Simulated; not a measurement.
# Y2Te3: the cost of one run

Method: DFT PBE, scalar-relativistic, plane waves, PAW.

2 further runs of the same task are left out: 1 that didn't finish, 1 set aside as unsound or not needed.

### Step 1. The system as given

Symmetry: P4/mmm, No. 123, tetragonal system. Conventional cell: a = 4.522 Å, b = 4.522 Å, c = 8.857 Å, α = 90.00°, β = 90.00°, γ = 90.00°. Y (site symmetry 4mm) is surrounded by 8 Te at 2.88 to 4.14 Å and 1 Y at 3.58 Å. Te (site symmetry 4/mmm) is surrounded by 8 Y at 4.14 Å. Te (site symmetry mmm) has 4 Y at 2.88 Å and 4 Te at 3.20 Å as nearest neighbours.

Coordinates:

```cif
data_structure
_symmetry_space_group_name_H-M 'P 1'
_symmetry_Int_Tables_number 1
_cell_length_a 4.5219
_cell_length_b 4.5219
_cell_length_c 8.8565
_cell_angle_alpha 90.000
_cell_angle_beta 90.000
_cell_angle_gamma 90.000
_cell_volume 181.09
loop_
_atom_site_label
_atom_site_type_symbol
_atom_site_fract_x
_atom_site_fract_y
_atom_site_fract_z
_atom_site_occupancy
Y1 Y 0.00000 0.00000 0.29769 1
Y2 Y 0.00000 0.00000 0.70231 1
Te1 Te 0.50000 0.50000 0.00000 1
Te2 Te 0.00000 0.50000 0.50000 1
Te3 Te 0.50000 0.00000 0.50000 1
```

Recipe of the guess: random cell by space group and Wyckoff sites (P4/mmm, No. 123). The dimensions are guesses.

### Step 2. A first look at the guess

Contents of input.yaml:

```yaml
crystal:
  lattice:
    - [4.52188219, 0.0, 0.0]
    - [0.0, 4.52188219, 0.0]
    - [0.0, 0.0, 8.85650515]
  atoms:
    - { symbol: "Y", position: [0.0, 0.0, 0.29769034] }
    - { symbol: "Y", position: [0.0, 0.0, 0.70230966] }
    - { symbol: Te, position: [0.5, 0.5, 0.0] }
    - { symbol: Te, position: [0.0, 0.5, 0.5] }
    - { symbol: Te, position: [0.5, 0.0, 0.5] }
basis:
  ecutwfc: 420
kpoints:
  mp_grid: { grid: [4, 4, 2] }
hamiltonian:
  xc: pbe
scf:
  occupations: { method: gaussian, width: 0.1 }
  lower_state_search: "off"
output:
  forces: true
  stress: true
  eigenvalues: true
```

The run is started by

```console
$ dft run input.yaml --threads 1 --pin off --max-ram 2560MiB --backend cpu --events-out ev --progress --plain --runs-dir out
```

**Question.** How long does this run take on 1 thread of AMD EPYC 9R45 (Zen 5), shared host, and how much memory does it need?

About 1.7 s, with a peak of 0.48 GiB.
